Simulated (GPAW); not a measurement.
Ta3AsAu2O13:

```
CELL_PARAMETERS angstrom
5.72385 -0.00745 -0.00403
1.30279 6.25499 0.00561
0.27574 1.30074 8.36754
ATOMIC_POSITIONS crystal
Ta 0.21713 0.30521 0.58431
Ta 0.03325 0.11123 0.99855
Ta 0.58248 0.62145 0.50482
As 0.58707 0.89691 0.83049
Au 0.58004 0.09228 0.18613
Au 0.04485 0.82077 0.44682
O 0.66201 0.69726 0.71088
O 0.51632 0.13418 0.69625
O 0.85098 0.88773 0.91932
O 0.34466 0.87003 0.94651
O 0.73015 0.29240 0.03095
O 0.24622 0.21809 0.11075
O 0.12900 0.09398 0.49104
O 0.48032 0.38887 0.43499
O 0.05966 0.26685 0.78594
O 0.93330 0.53240 0.45645
O 0.49975 0.85161 0.34971
O 0.25256 0.62988 0.62473
O 0.91878 0.95175 0.22636
```

The cell was built by a generator and needn't be a form met in nature.

| Item | Value |
| --- | --- |
| Program | GPAW 26.7.0 |
| Task | relaxation of cell and atoms |
| Functional | PBE |
| Potentials or basis | GPAW PAW data sets (gpaw-data 1.2.1) |
| Cutoff | 800 eV |
| Basis | pw |
| k mesh | 4 × 3 × 3 |
| Occupations | fermi-dirac, width 0.05 eV |
| Spin | no spin polarisation |

At the start: pressure 2.2 GPa; volume 15.77 Å³/atom.

Question: How do energy, volume and symmetry change on relaxing?

Answer: Over 22 steps the energy falls by 3.2 meV/atom and the volume is 15.93 Å³/atom (+1.0 %); space group P1 (No. 1, to 0.05 Å).

Step by step:
```tsv
step	energy change (eV)	largest force (eV/Å)	pressure (GPa)	volume (Å³)
1	0.0000	0.4893	2.22	299.62
2	-0.0222	0.3172	1.84	299.77
3	-0.0426	0.1829	1.15	300.11
4	-0.0478	0.1692	0.85	300.32
5	-0.0513	0.0970	0.60	300.54
6	-0.0525	0.0786	0.52	300.67
7	-0.0540	0.0841	0.43	300.85
8	-0.0554	0.1080	0.34	301.09
9	-0.0566	0.0792	0.25	301.33
10	-0.0574	0.0462	0.20	301.48
11	-0.0579	0.0540	0.17	301.61
12	-0.0584	0.0525	0.15	301.73
13	-0.0589	0.0520	0.14	301.85
14	-0.0592	0.0348	0.13	301.97
15	-0.0596	0.0396	0.12	302.08
16	-0.0599	0.0382	0.10	302.22
17	-0.0603	0.0399	0.07	302.36
18	-0.0605	0.0317	0.04	302.46
19	-0.0607	0.0222	0.02	302.53
20	-0.0608	0.0255	0.01	302.58
21	-0.0610	0.0220	0.00	302.63
22	-0.0611	0.0170	0.00	302.68
```

Final structure:
```yaml
crystal:
  lattice:
    - [5.74435, -0.00129, 0.00030]
    - [1.31423, 6.27873, 0.00260]
    - [0.28448, 1.30031, 8.39221]
  atoms:
    - { symbol: Ta, position: [0.21738, 0.30579, 0.58407] }
    - { symbol: Ta, position: [0.03277, 0.11180, 0.99827] }
    - { symbol: Ta, position: [0.58284, 0.61904, 0.50582] }
    - { symbol: As, position: [0.58732, 0.89865, 0.83036] }
    - { symbol: Au, position: [0.57782, 0.09379, 0.18604] }
    - { symbol: Au, position: [0.04560, 0.81970, 0.44633] }
    - { symbol: O, position: [0.66203, 0.69757, 0.71071] }
    - { symbol: O, position: [0.51784, 0.13634, 0.69549] }
    - { symbol: O, position: [0.85270, 0.88789, 0.91946] }
    - { symbol: O, position: [0.34402, 0.87262, 0.94796] }
    - { symbol: O, position: [0.72945, 0.29474, 0.02864] }
    - { symbol: O, position: [0.24070, 0.22263, 0.11153] }
    - { symbol: O, position: [0.13060, 0.09427, 0.49109] }
    - { symbol: O, position: [0.47951, 0.38832, 0.43414] }
    - { symbol: O, position: [0.06027, 0.26615, 0.78576] }
    - { symbol: O, position: [0.93258, 0.52888, 0.45781] }
    - { symbol: O, position: [0.50021, 0.84945, 0.35168] }
    - { symbol: O, position: [0.25454, 0.62637, 0.62638] }
    - { symbol: O, position: [0.92031, 0.94879, 0.22323] }
```

Caveat: with this Au data set, volumes or pressures lay over 1.5 % or 2 GPa off other programs in two to four cells of ten; the real-space grid changes only in steps as the cell moves.

Run time: the PBE cell relaxation behind this (19 atoms in its input) took 53 min (wall time) on 4 MPI ranks of Intel Xeon 6975P-C (Granite Rapids). The host was shared with other jobs, which can slow a run.
